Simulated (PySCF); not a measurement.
# ZnH: the SCF solver's settings, part 3 of 3

PySCF 2.14.0; each run moves one setting of the base script, with the edits that it forces. Earlier steps stand in the parts before.

**5. DIIS space 4**

Variant 3 changes DIIS space: default → 4.

The input, input.py:

```python
from pyscf import gto, scf, mcscf

mol = gto.M(
    atom='Zn 0 0 0; H 0 0 1.51',
    basis='pcseg-1',
    charge=0,
    spin=1,
    verbose=4,
)
mf = scf.ROHF(mol)
mf.diis_space = 4
mf.kernel()
mc = mcscf.CASCI(mf, 8, 9)
mc.kernel()
mc.analyze()
mf.dip_moment()
print('orbital energies (hartree):', mf.mo_energy[..., max(0, mol.nelec[1]-3):mol.nelec[0]+3].round(4))
```

The run is started by

```bash
$ python input.py
```

Output:

```text
[... 27 set-up lines left out, the same as in an earlier log ...]
diis_space = 4
[... 8 set-up lines left out, the same as in an earlier log ...]
init E= -1777.62353067458
  HOMO = -0.0769948353974499  LUMO = 0.243912981407211  gap/eV = 8.73235
cycle= 1 E= -1778.07077226228  delta_E= -0.447  |g|= 0.189  |ddm|=  1.5
  HOMO = -0.124518022774696  LUMO = 0.210994755379615  gap/eV = 9.12977
cycle= 2 E= -1778.08275275663  delta_E= -0.012  |g|= 0.13  |ddm|= 0.445
  HOMO = -0.111117684345553  LUMO = 0.226031845886541  gap/eV = 9.17431
cycle= 3 E= -1778.08739491476  delta_E= -0.00464  |g|= 0.0262  |ddm|= 0.0953
  HOMO = -0.102791560017206  LUMO = 0.231366208340964  gap/eV = 9.09290
cycle= 4 E= -1778.08968416222  delta_E= -0.00229  |g|= 0.00807  |ddm|= 0.147
  HOMO = -0.10259626055258  LUMO = 0.231585322103241  gap/eV = 9.09354
cycle= 5 E= -1778.08990368808  delta_E= -0.00022  |g|= 0.0014  |ddm|= 0.0534
  HOMO = -0.102322356462756  LUMO = 0.23191406971978  gap/eV = 9.09504
cycle= 6 E= -1778.08990595476  delta_E= -2.27e-06  |g|= 0.000268  |ddm|= 0.00665
  HOMO = -0.102192709797819  LUMO = 0.231982078448307  gap/eV = 9.09336
cycle= 7 E= -1778.08990599657  delta_E= -4.18e-08  |g|= 0.000102  |ddm|= 0.000678
  HOMO = -0.102204208705345  LUMO = 0.231974769535042  gap/eV = 9.09347
cycle= 8 E= -1778.08990600064  delta_E= -4.07e-09  |g|= 2.41e-05  |ddm|= 0.000273
  HOMO = -0.102203110048195  LUMO = 0.231976030425436  gap/eV = 9.09348
cycle= 9 E= -1778.08990600095  delta_E= -3.17e-10  |g|= 6.36e-06  |ddm|= 4.99e-05
  HOMO = -0.102202832640389  LUMO = 0.231975669727077  gap/eV = 9.09346
Extra cycle  E= -1778.08990600099  delta_E= -3.64e-11  |g|= 2.04e-06  |ddm|= 1.41e-05
converged SCF energy = -1778.08990600099

******** <class 'pyscf.mcscf.casci.CASCI'> ********
CAS (5e+4e, 8o), ncore = 11, nvir = 17
natorb = False
canonicalization = True
sorting_mo_energy = False
******** <class 'pyscf.fci.direct_spin1.FCISolver'> ********
max. cycles = 200
conv_tol = 1e-08
davidson only = False
linear dependence = 1e-12
level shift = 0.001
max iter space = 12
nroots = 1
pspace_size = 400
spin = None
Density matrix diagonal elements [1.99908004 1.99902249 1.99902249 1.98449028 0.99632598 0.00997423
 0.00997423 0.00211027]
CASCI converged
CASCI E = -1778.09891574545  E(CI) = -29.7383894834711  S^2 = 0.7500000
Natural occ [1.99939822 1.99902252 1.99902252 1.98531102 0.99521972 0.0099742
 0.0099742  0.0020776 ]
Natural orbital (expansion on meta-Lowdin AOs) in CAS space
               #1        #2        #3        #4        #5
0 Zn 1s         -0.00007   0.00000   0.00000  -0.00044  -0.00038
0 Zn 2s          0.00040  -0.00000  -0.00000   0.00190   0.00126
0 Zn 3s         -0.00139  -0.00000   0.00000  -0.00760  -0.00534
0 Zn 4s          0.07807  -0.00000  -0.00000   0.59623   0.75863
0 Zn 5s         -0.00892   0.00000   0.00000  -0.03956   0.12595
0 Zn 2px         0.00000  -0.00002   0.00004   0.00000   0.00000
0 Zn 2py         0.00000   0.00004   0.00002   0.00000   0.00000
0 Zn 2pz         0.00017  -0.00000  -0.00000   0.00035  -0.00058
0 Zn 3px        -0.00000  -0.00095   0.00174   0.00000  -0.00000
0 Zn 3py        -0.00000   0.00174   0.00095  -0.00000  -0.00000
0 Zn 3pz        -0.00020  -0.00000   0.00000  -0.00373   0.00385
0 Zn 4px        -0.00000   0.00061  -0.00111  -0.00000   0.00000
0 Zn 4py        -0.00000  -0.00111  -0.00061  -0.00000  -0.00000
0 Zn 4pz         0.02427  -0.00000  -0.00000   0.10703  -0.29641
0 Zn 3dxy        0.00000  -0.00000   0.00000  -0.00000   0.00000
0 Zn 3dyz        0.00000   0.87715   0.48014  -0.00000  -0.00000
0 Zn 3dz^2       0.95821  -0.00000  -0.00000  -0.26533   0.09225
0 Zn 3dxz        0.00000  -0.48014   0.87715   0.00000   0.00000
0 Zn 3dx2-y2     0.00000   0.00000   0.00000  -0.00000  -0.00000
0 Zn 4dxy        0.00000  -0.00000   0.00000  -0.00000   0.00000
0 Zn 4dyz       -0.00000   0.00630   0.00345   0.00000  -0.00000
0 Zn 4dz^2       0.00875  -0.00000  -0.00000  -0.00568   0.07827
0 Zn 4dxz       -0.00000  -0.00345   0.00630  -0.00000   0.00000
0 Zn 4dx2-y2     0.00000   0.00000   0.00000  -0.00000  -0.00000
0 Zn 4f-3       -0.00000  -0.00000  -0.00000  -0.00000  -0.00000
0 Zn 4f-2       -0.00000   0.00000  -0.00000   0.00000  -0.00000
0 Zn 4f-1       -0.00000  -0.00090  -0.00049   0.00000   0.00000
0 Zn 4f+0       -0.00043   0.00000   0.00000   0.00081   0.00316
0 Zn 4f+1       -0.00000   0.00049  -0.00090  -0.00000   0.00000
0 Zn 4f+2       -0.00000  -0.00000  -0.00000   0.00000  -0.00000
0 Zn 4f+3       -0.00000  -0.00000   0.00000   0.00000   0.00000
1 H 1s           0.27327  -0.00000  -0.00000   0.74603  -0.50498
1 H 2s           0.00472   0.00000  -0.00000   0.05381  -0.21864
1 H 2px          0.00000  -0.00108   0.00197   0.00000  -0.00000
1 H 2py          0.00000   0.00197   0.00108  -0.00000   0.00000
1 H 2pz         -0.01700   0.00000   0.00000  -0.03902   0.05705
               #6        #7        #8
0 Zn 1s          0.00000   0.00000  -0.00062
0 Zn 2s         -0.00000  -0.00000   0.00233
0 Zn 3s         -0.00000   0.00000  -0.00880
0 Zn 4s         -0.00000  -0.00000   0.04165
0 Zn 5s          0.00000   0.00000  -0.97975
0 Zn 2px        -0.00056   0.00083   0.00000
0 Zn 2py         0.00083   0.00056   0.00000
0 Zn 2pz        -0.00000   0.00000  -0.00013
0 Zn 3px         0.00315  -0.00470  -0.00000
0 Zn 3py        -0.00470  -0.00315  -0.00000
0 Zn 3pz        -0.00000  -0.00000   0.00060
0 Zn 4px        -0.55581   0.82760   0.00000
0 Zn 4py         0.82760   0.55581   0.00000
0 Zn 4pz        -0.00000  -0.00000  -0.10075
0 Zn 3dxy        0.00000   0.00000   0.00000
0 Zn 3dyz        0.00094   0.00063   0.00000
0 Zn 3dz^2      -0.00000  -0.00000   0.00679
0 Zn 3dxz       -0.00063   0.00094   0.00000
0 Zn 3dx2-y2     0.00000   0.00000  -0.00000
0 Zn 4dxy        0.00000   0.00000   0.00000
0 Zn 4dyz       -0.00460  -0.00309  -0.00000
0 Zn 4dz^2       0.00000   0.00000   0.03256
0 Zn 4dxz        0.00309  -0.00460  -0.00000
0 Zn 4dx2-y2     0.00000   0.00000  -0.00000
0 Zn 4f-3        0.00000  -0.00000  -0.00000
0 Zn 4f-2       -0.00000   0.00000   0.00000
0 Zn 4f-1       -0.00029  -0.00019   0.00000
0 Zn 4f+0       -0.00000  -0.00000   0.00157
0 Zn 4f+1        0.00019  -0.00029  -0.00000
0 Zn 4f+2        0.00000   0.00000  -0.00000
0 Zn 4f+3        0.00000  -0.00000   0.00000
1 H 1s           0.00000   0.00000  -0.06083
1 H 2s           0.00000   0.00000  -0.14241
1 H 2px         -0.04351   0.06479   0.00000
1 H 2py          0.06479   0.04351   0.00000
1 H 2pz          0.00000   0.00000  -0.05514
<mo_coeff-mcscf|mo_coeff-hf>  1      1        1.00000000
<mo_coeff-mcscf|mo_coeff-hf>  2      2        0.99999999
<mo_coeff-mcscf|mo_coeff-hf>  3      3        0.99991059
<mo_coeff-mcscf|mo_coeff-hf>  4      4        0.99991059
<mo_coeff-mcscf|mo_coeff-hf>  5      5        0.99999999
<mo_coeff-mcscf|mo_coeff-hf>  6      6        0.99999948
<mo_coeff-mcscf|mo_coeff-hf>  7      7       -0.53110664
<mo_coeff-mcscf|mo_coeff-hf>  7      8        0.84730499
<mo_coeff-mcscf|mo_coeff-hf>  8      7        0.84730499
<mo_coeff-mcscf|mo_coeff-hf>  8      8        0.53110664
<mo_coeff-mcscf|mo_coeff-hf>  9      9        0.99999948
<mo_coeff-mcscf|mo_coeff-hf>  10     10       0.85100914
<mo_coeff-mcscf|mo_coeff-hf>  10     11       0.52515088
<mo_coeff-mcscf|mo_coeff-hf>  11     10      -0.52515088
<mo_coeff-mcscf|mo_coeff-hf>  11     11       0.85100914
<mo_coeff-mcscf|mo_coeff-hf>  12     12       1.00000000
<mo_coeff-mcscf|mo_coeff-hf>  13     13       1.00000000
<mo_coeff-mcscf|mo_coeff-hf>  14     14       1.00000000
<mo_coeff-mcscf|mo_coeff-hf>  15     15       1.00000000
<mo_coeff-mcscf|mo_coeff-hf>  16     16       1.00000000
<mo_coeff-mcscf|mo_coeff-hf>  17     17       1.00000000
<mo_coeff-mcscf|mo_coeff-hf>  18     18       1.00000000
<mo_coeff-mcscf|mo_coeff-hf>  19     19       1.00000000
<mo_coeff-mcscf|mo_coeff-hf>  20     20       0.99997206
<mo_coeff-mcscf|mo_coeff-hf>  21     21       0.99995648
<mo_coeff-mcscf|mo_coeff-hf>  22     22       0.99810097
<mo_coeff-mcscf|mo_coeff-hf>  23     23       0.99810097
<mo_coeff-mcscf|mo_coeff-hf>  24     25       0.93277936
<mo_coeff-mcscf|mo_coeff-hf>  25     24       0.93277936
<mo_coeff-mcscf|mo_coeff-hf>  26     26       0.99997864
<mo_coeff-mcscf|mo_coeff-hf>  27     27       0.75492022
<mo_coeff-mcscf|mo_coeff-hf>  27     28      -0.65581358
<mo_coeff-mcscf|mo_coeff-hf>  28     27       0.65581358
<mo_coeff-mcscf|mo_coeff-hf>  28     28       0.75492022
<mo_coeff-mcscf|mo_coeff-hf>  29     29       0.99999733
<mo_coeff-mcscf|mo_coeff-hf>  30     30       0.99858870
<mo_coeff-mcscf|mo_coeff-hf>  31     31       0.99858870
<mo_coeff-mcscf|mo_coeff-hf>  32     33       0.99938413
<mo_coeff-mcscf|mo_coeff-hf>  33     32       0.99938413
<mo_coeff-mcscf|mo_coeff-hf>  34     34       0.79269569
<mo_coeff-mcscf|mo_coeff-hf>  34     35       0.60961753
<mo_coeff-mcscf|mo_coeff-hf>  35     34      -0.60961753
<mo_coeff-mcscf|mo_coeff-hf>  35     35       0.79269569
<mo_coeff-mcscf|mo_coeff-hf>  36     36       0.99999990
** Largest CI components **
  [alpha occ-orbitals] [beta occ-orbitals]            CI coefficient
  [0 1 2 3 4]          [0 1 2 3]                       0.993217235783
 ** Mulliken pop on meta-lowdin orthogonal AOs  **
 ** Mulliken pop  **
pop of  0 Zn 1s           2.00000
pop of  0 Zn 2s           1.99999
pop of  0 Zn 3s           1.99981
pop of  0 Zn 4s           1.29092
pop of  0 Zn 5s           0.02120
pop of  0 Zn 2px          2.00000
pop of  0 Zn 2py          2.00000
pop of  0 Zn 2pz          2.00000
pop of  0 Zn 3px          1.99994
pop of  0 Zn 3py          1.99994
pop of  0 Zn 3pz          1.99998
pop of  0 Zn 4px          0.00998
pop of  0 Zn 4py          0.00998
pop of  0 Zn 4pz          0.11139
pop of  0 Zn 3dxy         1.99995
pop of  0 Zn 3dyz         1.99890
pop of  0 Zn 3dz^2        1.98403
pop of  0 Zn 3dxz         1.99890
pop of  0 Zn 3dx2-y2      1.99995
pop of  0 Zn 4dxy         0.00005
pop of  0 Zn 4dyz         0.00010
pop of  0 Zn 4dz^2        0.00632
pop of  0 Zn 4dxz         0.00010
pop of  0 Zn 4dx2-y2      0.00005
pop of  0 Zn 4f-3         0.00000
pop of  0 Zn 4f-2         0.00000
pop of  0 Zn 4f-1         0.00000
pop of  0 Zn 4f+0         0.00001
pop of  0 Zn 4f+1         0.00000
pop of  0 Zn 4f+2         0.00000
pop of  0 Zn 4f+3         0.00000
pop of  1 H 1s            1.50810
pop of  1 H 2s            0.05342
pop of  1 H 2px           0.00007
pop of  1 H 2py           0.00007
pop of  1 H 2pz           0.00685
 ** Mulliken atomic charges  **
charge of    0Zn =      0.56851
charge of    1H =     -0.56851
Mulliken spin population analysis on meta-Lowdin AOs:
 ** Mulliken pop on meta-lowdin orthogonal AOs  **
 ** Mulliken pop  **
pop of  0 Zn 1s           0.00000
pop of  0 Zn 2s           0.00000
pop of  0 Zn 3s           0.00003
pop of  0 Zn 4s           0.56428
pop of  0 Zn 5s           0.01739
pop of  0 Zn 2px         -0.00000
pop of  0 Zn 2py         -0.00000
pop of  0 Zn 2pz          0.00000
pop of  0 Zn 3px          0.00000
pop of  0 Zn 3py          0.00000
pop of  0 Zn 3pz          0.00002
pop of  0 Zn 4px          0.00051
pop of  0 Zn 4py          0.00051
pop of  0 Zn 4pz          0.08753
pop of  0 Zn 3dxy         0.00000
pop of  0 Zn 3dyz         0.00026
pop of  0 Zn 3dz^2        0.00982
pop of  0 Zn 3dxz         0.00026
pop of  0 Zn 3dx2-y2     -0.00000
pop of  0 Zn 4dxy        -0.00000
pop of  0 Zn 4dyz         0.00000
pop of  0 Zn 4dz^2        0.00609
pop of  0 Zn 4dxz         0.00000
pop of  0 Zn 4dx2-y2     -0.00000
pop of  0 Zn 4f-3        -0.00000
pop of  0 Zn 4f-2         0.00000
pop of  0 Zn 4f-1        -0.00000
pop of  0 Zn 4f+0         0.00001
pop of  0 Zn 4f+1        -0.00000
pop of  0 Zn 4f+2         0.00000
pop of  0 Zn 4f+3         0.00000
pop of  1 H 1s            0.26249
pop of  1 H 2s            0.04745
pop of  1 H 2px          -0.00000
pop of  1 H 2py          -0.00000
pop of  1 H 2pz           0.00336
 ** Mulliken atomic charges  **
charge of    0Zn =     29.31329
charge of    1H =      0.68671
spop of 0 Zn 1s         0.00000
spop of 0 Zn 2s         0.00000
spop of 0 Zn 3s         0.00003
spop of 0 Zn 4s         0.56428
spop of 0 Zn 5s         0.01739
spop of 0 Zn 2px       -0.00000
spop of 0 Zn 2py       -0.00000
spop of 0 Zn 2pz        0.00000
spop of 0 Zn 3px        0.00000
spop of 0 Zn 3py        0.00000
spop of 0 Zn 3pz        0.00002
spop of 0 Zn 4px        0.00051
spop of 0 Zn 4py        0.00051
spop of 0 Zn 4pz        0.08753
spop of 0 Zn 3dxy       0.00000
spop of 0 Zn 3dyz       0.00026
spop of 0 Zn 3dz^2      0.00982
spop of 0 Zn 3dxz       0.00026
spop of 0 Zn 3dx2-y2   -0.00000
spop of 0 Zn 4dxy      -0.00000
spop of 0 Zn 4dyz       0.00000
spop of 0 Zn 4dz^2      0.00609
spop of 0 Zn 4dxz       0.00000
spop of 0 Zn 4dx2-y2   -0.00000
spop of 0 Zn 4f-3      -0.00000
spop of 0 Zn 4f-2       0.00000
spop of 0 Zn 4f-1      -0.00000
spop of 0 Zn 4f+0       0.00001
spop of 0 Zn 4f+1      -0.00000
spop of 0 Zn 4f+2       0.00000
spop of 0 Zn 4f+3       0.00000
spop of 1 H 1s          0.26249
spop of 1 H 2s          0.04745
spop of 1 H 2px        -0.00000
spop of 1 H 2py        -0.00000
spop of 1 H 2pz         0.00336
Mulliken atomic spins:
spin of  0Zn =      0.68671
spin of  1H =      0.31329
Dipole moment(X, Y, Z, Debye):  0.00000,  0.00000, -1.60678
orbital energies (hartree): [-0.7896 -0.7896 -0.4317 -0.1022  0.232   0.232   0.2439]
```

Wall time 0.9 s (1 thread, shared host).

Outcome: E(SCF) = -1778.089906 Eh (no change), 9 cycles, E(CAS) − E(SCF) = -0.00901 Eh, μ = 1.61 D (of the SCF density).

Natural occupations of the active orbitals: 2.00, 2.00, 2.00, 1.99, 1.00, 0.01, 0.01, 0.00. All lie within 0.1 of a whole number.

**6. Comparison**

This closing draws on all 3 parts.

| run | E(SCF) (hartree) | from base (eV) | cycles | SCF dipole (D) | after the SCF |
| --- | --- | --- | --- | --- | --- |
| base | -1778.089906 | 0 | 9 | 1.61 | CASCI correlation -0.245 eV |
| point-group symmetry on | -1778.089906 | 0.0000 | 9 | 1.61 | CASCI correlation -0.245 eV |
| initial guess hcore | -1778.089906 | 0.0000 | 12 | 1.61 | CASCI correlation -0.245 eV |
| DIIS space 4 | -1778.089906 | 0.0000 | 9 | 1.61 | CASCI correlation -0.245 eV |

Wall time on 1 thread, shared host, start-up included: base 0.94 s; point-group symmetry on 0.86 s; initial guess hcore 0.9 s; DIIS space 4 0.9 s.

Distance from each run's final energy (log10 hartree) by cycle:

| run | cycle 1 | cycle 2 | cycle 3 | cycle 5 | cycle 8 | cycle 12 |
| --- | --- | --- | --- | --- | --- | --- |
| base | -1.7 | -2.1 | -2.6 | -5.6 | -9.3 | done |
| point-group symmetry on | -1.7 | -2.1 | -2.6 | -5.6 | -9.3 | done |
| initial guess hcore | 1.5 | 0.5 | 0.0 | -1.2 | -4.6 | -10.7 |
| DIIS space 4 | -1.7 | -2.1 | -2.6 | -5.6 | -9.5 | done |

What this shows: With point-group symmetry on or initial guess hcore or DIIS space 4 the SCF ends at the base energy. The base needs 9 cycles and the run with initial guess hcore needs 12.
